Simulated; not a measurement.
**NbHSCl₂O: geometry optimisation**

Aim: relax NbHSCl₂O at this level.

Program: an electronic-structure code. Level of theory: RKS wB97M-V/def2-SVP. These are calculated values, not measurements.

**1. Where the work starts**

SMILES `[OH][Nb](=[S])([Cl])[Cl]`, 6 atoms, charge 0, spin multiplicity 1.

Atoms are counted from 1 here; the program's logs count them from 0.

Bond lengths: O1–Nb2 1.876 Å, O1–H6 0.975 Å, Nb2–S3 2.152 Å, Nb2–Cl4 2.301 Å, Nb2–Cl5 2.301 Å. Angles: Nb2–O1–H6 131.6°, O1–Nb2–S3 107.6°, O1–Nb2–Cl4 110.0°, O1–Nb2–Cl5 110.0°, S3–Nb2–Cl4 108.5°, S3–Nb2–Cl5 108.4°, Cl4–Nb2–Cl5 112.2°.

Coordinates:

```xyz
6
charge 0, multiplicity 1
O    -0.87502    0.57567    1.08032
Nb    0.13142   -0.06696   -0.36622
S     1.62537   -1.39955    0.42204
Cl   -1.22024   -1.25466   -1.79971
Cl    1.19632    1.67825   -1.42115
H    -0.81584    0.40316    2.03852
```

**2. Relaxation**

Input file input.yaml:

```yaml
crystal:
  periodic: [false, false, false]
  atoms:
    - { symbol: O, position_ang: [-0.87502, 0.575672, 1.080325] }
    - { symbol: Nb, position_ang: [0.131415, -0.066962, -0.366222] }
    - { symbol: S, position_ang: [1.625367, -1.399551, 0.422038] }
    - { symbol: Cl, position_ang: [-1.220244, -1.254665, -1.799714] }
    - { symbol: Cl, position_ang: [1.196318, 1.678247, -1.421152] }
    - { symbol: H, position_ang: [-0.815837, 0.403158, 2.038525] }
basis:
  gaussian: { orbitals: def2-SVP }
hamiltonian:
  xc: { name: wB97M-V }
output:
  forces: true
relax:
  f_tol: 0.003
  max_steps: 120
```

Launch:

```console
$ dft run input.yaml --threads 1 --pin off --max-ram 2560MiB --backend cpu --events-out ev --progress --plain --runs-dir out
```

The program printed:

```text
Warning: RAYON_NUM_THREADS=1 ignored (pool sized by the plan → 1); use --threads N
The last accepted step is kept in <dir> (removed where the run ends without a failure and the disk answers)
Engine: dft, aarch64-unknown-linux-gnu
Functional definition: wB97M-V
  parameter omega = 0.3/bohr
  parameter cx = 0.15
  parameter cx01 = 1.007
  parameter cx10 = 0.259
  parameter css00 = 0.443
  parameter css04 = -1.437
  parameter css10 = -4.535
  parameter css20 = -3.390
  parameter css43 = 4.278
  parameter cos00 = 1.000
  parameter cos10 = 1.358
  parameter cos20 = 2.924
  parameter cos21 = -8.812
  parameter cos60 = -1.390
  parameter cos61 = 9.142
  parameter b = 6.0
  parameter c = 0.01
  gx(w, u) = 1 - cx + cx01*u + cx10*w
  gss(w, u) = css00 + css04*u^4 + css10*w + css20*w^2 + css43*w^4*u^3
  gos(w, u) = cos00 + cos10*w + (cos20 + cos21*u)*w^2 + (cos60 + cos61*u)*w^6
  exchange = spin_sum(e_x_unif_sr(omega)*gx(b97_w, b97_u_x)) + cx*exact_x_sr(omega) + exact_x_lr(omega)
  correlation = spin_sum(e_c_pw_mod_same_spin*gss(b97_w, b97_u_same))
      + integral(e_c_pw_mod_opposite_spin*gos(b97_w_opposite, b97_u_opposite)) + vv10(b, c)
1049 factors; integrals over basis functions are off by at most 2.3e-4 eV
300 factors; integrals over basis functions are off by at most 6.5e-7 eV
mean field evaluation 1: about -39476.4577 eV, gradient 5.5e1 eV
mean field evaluation 2: about -39447.2665 eV, gradient 1.4e2 eV
mean field evaluation 4: about -39483.3263 eV, gradient 7.4e0 eV
mean field evaluation 8: about -39483.4985 eV, gradient 8.1e-2 eV
mean field evaluation 16: about -39483.4986 eV, gradient 1.9e-4 eV
mean field -39483.49857453 eV, -1450.9918097375 hartree, gradient 8.5e-5 eV, S^2 0.000000; 0 other end points of the search recorded, 0 dependent functions left out
the calculation of the forces begins
reference -39483.49865957 eV, -1450.9918128626 hartree; 36, 36 occupied and 68, 68 virtual orbitals, 1049 factors
relax step   1: F+E_penalty+E_count = -39483.49857453 eV  Δ(F+E_penalty+E_count) = +0.000e0 eV  max|allowed force component| = 7.586e-1 eV/Å  Δτ_max = 0.0000 Å  (33 SCF iters, accepted)
these checks for a lower state are left out or cut short: starts, cluster_reference, orbital_swaps, neighbouring_geometries, increment
1049 factors; integrals over basis functions are off by at most 2.2e-4 eV
300 factors; integrals over basis functions are off by at most 6.4e-7 eV
mean field -39483.51802535 eV, -1450.9925245418 hartree, gradient 1.4e-5 eV, S^2 0.000000; 0 other end points of the search recorded, 0 dependent functions left out
the calculation of the forces begins
reference -39483.51811047 eV, -1450.9925276700 hartree; 36, 36 occupied and 68, 68 virtual orbitals, 1049 factors
relax step   2: F+E_penalty+E_count = -39483.51802535 eV  Δ(F+E_penalty+E_count) = -1.945e-2 eV  max|allowed force component| = 5.597e-1 eV/Å  Δτ_max = 0.0323 Å  (39 SCF iters, accepted)
these checks for a lower state are left out or cut short: starts, cluster_reference, orbital_swaps, neighbouring_geometries, increment
1049 factors; integrals over basis functions are off by at most 2.2e-4 eV
300 factors; integrals over basis functions are off by at most 6.4e-7 eV
mean field evaluation 32: about -39483.5293 eV, gradient 1.2e-5 eV
mean field -39483.52928399 eV, -1450.9929382894 hartree, gradient 1.3e-5 eV, S^2 0.000000; 0 other end points of the search recorded, 0 dependent functions left out
the calculation of the forces begins
reference -39483.52936908 eV, -1450.9929414162 hartree; 36, 36 occupied and 68, 68 virtual orbitals, 1049 factors
relax step   3: F+E_penalty+E_count = -39483.52928399 eV  Δ(F+E_penalty+E_count) = -1.126e-2 eV  max|allowed force component| = 9.281e-2 eV/Å  Δτ_max = 0.0136 Å  (41 SCF iters, accepted)
these checks for a lower state are left out or cut short: starts, cluster_reference, orbital_swaps, neighbouring_geometries, increment
1049 factors; integrals over basis functions are off by at most 2.2e-4 eV
300 factors; integrals over basis functions are off by at most 6.4e-7 eV
mean field -39483.52996810 eV, -1450.9929634300 hartree, gradient 1.7e-5 eV, S^2 0.000000; 0 other end points of the search recorded, 0 dependent functions left out
the calculation of the forces begins
reference -39483.53005319 eV, -1450.9929665568 hartree; 36, 36 occupied and 68, 68 virtual orbitals, 1049 factors
relax step   4: F+E_penalty+E_count = -39483.52996810 eV  Δ(F+E_penalty+E_count) = -6.841e-4 eV  max|allowed force component| = 6.873e-2 eV/Å  Δτ_max = 0.0063 Å  (33 SCF iters, accepted)
these checks for a lower state are left out or cut short: starts, cluster_reference, orbital_swaps, neighbouring_geometries, increment
1049 factors; integrals over basis functions are off by at most 2.2e-4 eV
300 factors; integrals over basis functions are off by at most 6.6e-7 eV
mean field -39483.53172266 eV, -1450.9930279086 hartree, gradient 1.4e-5 eV, S^2 0.000000; 0 other end points of the search recorded, 0 dependent functions left out
the calculation of the forces begins
reference -39483.53180772 eV, -1450.9930310347 hartree; 36, 36 occupied and 68, 68 virtual orbitals, 1049 factors
relax step   5: F+E_penalty+E_count = -39483.53172266 eV  Δ(F+E_penalty+E_count) = -1.755e-3 eV  max|allowed force component| = 9.295e-2 eV/Å  Δτ_max = 0.0392 Å  (40 SCF iters, accepted)
these checks for a lower state are left out or cut short: starts, cluster_reference, orbital_swaps, neighbouring_geometries, increment
1049 factors; integrals over basis functions are off by at most 2.2e-4 eV
300 factors; integrals over basis functions are off by at most 6.7e-7 eV
mean field -39483.53182079 eV, -1450.9930315149 hartree, gradient 1.2e-5 eV, S^2 0.000000; 0 other end points of the search recorded, 0 dependent functions left out
the calculation of the forces begins
reference -39483.53190586 eV, -1450.9930346413 hartree; 36, 36 occupied and 68, 68 virtual orbitals, 1049 factors
relax step   6: F+E_penalty+E_count = -39483.53182079 eV  Δ(F+E_penalty+E_count) = -9.813e-5 eV  max|allowed force component| = 1.134e-2 eV/Å  Δτ_max = 0.0058 Å  (32 SCF iters, accepted)
these checks for a lower state are left out or cut short: starts, cluster_reference, orbital_swaps, neighbouring_geometries, increment
1049 factors; integrals over basis functions are off by at most 2.2e-4 eV
300 factors; integrals over basis functions are off by at most 6.7e-7 eV
mean field -39483.53180695 eV, -1450.9930310065 hartree, gradient 1.5e-5 eV, S^2 0.000000; 0 other end points of the search recorded, 0 dependent functions left out
the calculation of the forces begins
reference -39483.53189202 eV, -1450.9930341326 hartree; 36, 36 occupied and 68, 68 virtual orbitals, 1049 factors
relax step   7: F+E_penalty+E_count = -39483.53180695 eV  Δ(F+E_penalty+E_count) = +1.384e-5 eV  max|allowed force component| = 3.682e-2 eV/Å  Δτ_max = 0.0013 Å  (33 SCF iters, rejected (line search))
these checks for a lower state are left out or cut short: starts, cluster_reference, orbital_swaps, neighbouring_geometries, increment
1049 factors; integrals over basis functions are off by at most 2.2e-4 eV
300 factors; integrals over basis functions are off by at most 6.7e-7 eV
mean field -39483.53182589 eV, -1450.9930317025 hartree, gradient 3.7e-5 eV, S^2 0.000000; 0 other end points of the search recorded, 0 dependent functions left out
the calculation of the forces begins
reference -39483.53191096 eV, -1450.9930348288 hartree; 36, 36 occupied and 68, 68 virtual orbitals, 1049 factors
relax step   8: F+E_penalty+E_count = -39483.53182589 eV  Δ(F+E_penalty+E_count) = -5.103e-6 eV  max|allowed force component| = 1.139e-3 eV/Å  Δτ_max = 0.0006 Å  (27 SCF iters, accepted)
1049 factors; integrals over basis functions are off by at most 2.2e-4 eV
300 factors; integrals over basis functions are off by at most 6.7e-7 eV
mean field evaluation 64: about -39483.5318 eV, gradient 3.7e-5 eV
mean field -39483.53182589 eV, -1450.9930317025 hartree, gradient 3.7e-5 eV, S^2 0.000000; 1 other end points of the search recorded, 0 dependent functions left out
the calculation of the forces begins
reference -39483.53191096 eV, -1450.9930348288 hartree; 36, 36 occupied and 68, 68 virtual orbitals, 1049 factors
Total energy: -39483.53191096 eV, -1450.9930348288 hartree
Atom 0 at    -0.845155     0.551234     1.078310 Å, force     0.000687    -0.000350    -0.000532 eV/Å
Atom 1 at     0.148308    -0.082429    -0.353889 Å, force    -0.000222     0.000030    -0.001139 eV/Å
Atom 2 at     1.629571    -1.399113     0.391343 Å, force    -0.000061     0.000002     0.001109 eV/Å
Atom 3 at    -1.213247    -1.239660    -1.787001 Å, force     0.000274     0.000772    -0.000192 eV/Å
Atom 4 at     1.181512     1.666860    -1.411852 Å, force    -0.000588    -0.000311    -0.000355 eV/Å
Atom 5 at    -0.858990     0.439006     2.036890 Å, force    -0.000091    -0.000143     0.001110 eV/Å
Dipole moment:    -0.229133     0.126284     0.484653 e Å
```

Wall time 4.1 min (1 thread of Arm Neoverse V1, shared host); peak memory 0.39 GiB.

Energy and force along the way:

| step | energy from step 1 (eV) | largest force component (eV/Å) |
| --- | --- | --- |
| 1 | 0.0000 | 0.7586 |
| 2 | -0.0194 | 0.5597 |
| 3 | -0.0307 | 0.0928 |
| 4 | -0.0314 | 0.0687 |
| 5 | -0.0331 | 0.0930 |
| 6 | -0.0332 | 0.0113 |
| 7 | -0.0332 | 0.0368 |
| 8 | -0.0333 | 0.0011 |

Bond lengths before and after, largest changes first:

| bond | before (Å) | after (Å) | change (Å) |
| --- | --- | --- | --- |
| Nb2–S3 | 2.152 | 2.117 | -0.034 |
| O1–Nb2 | 1.876 | 1.855 | -0.021 |
| O1–H6 | 0.975 | 0.965 | -0.010 |
| Nb2–Cl5 | 2.301 | 2.291 | -0.010 |
| Nb2–Cl4 | 2.301 | 2.291 | -0.010 |

**3. Outcome**

```
             quantity      value
        energy gained  0.0333 eV
root mean square move    0.035 Å
        dipole moment     2.65 D
```

Bond lengths: O1–Nb2 1.855 Å, O1–H6 0.965 Å, Nb2–S3 2.117 Å, Nb2–Cl4 2.291 Å, Nb2–Cl5 2.291 Å. Angles: Nb2–O1–H6 137.3°, O1–Nb2–S3 108.4°, O1–Nb2–Cl4 109.7°, O1–Nb2–Cl5 109.7°, S3–Nb2–Cl4 108.8°, S3–Nb2–Cl5 108.8°, Cl4–Nb2–Cl5 111.4°. No frequencies were computed here.
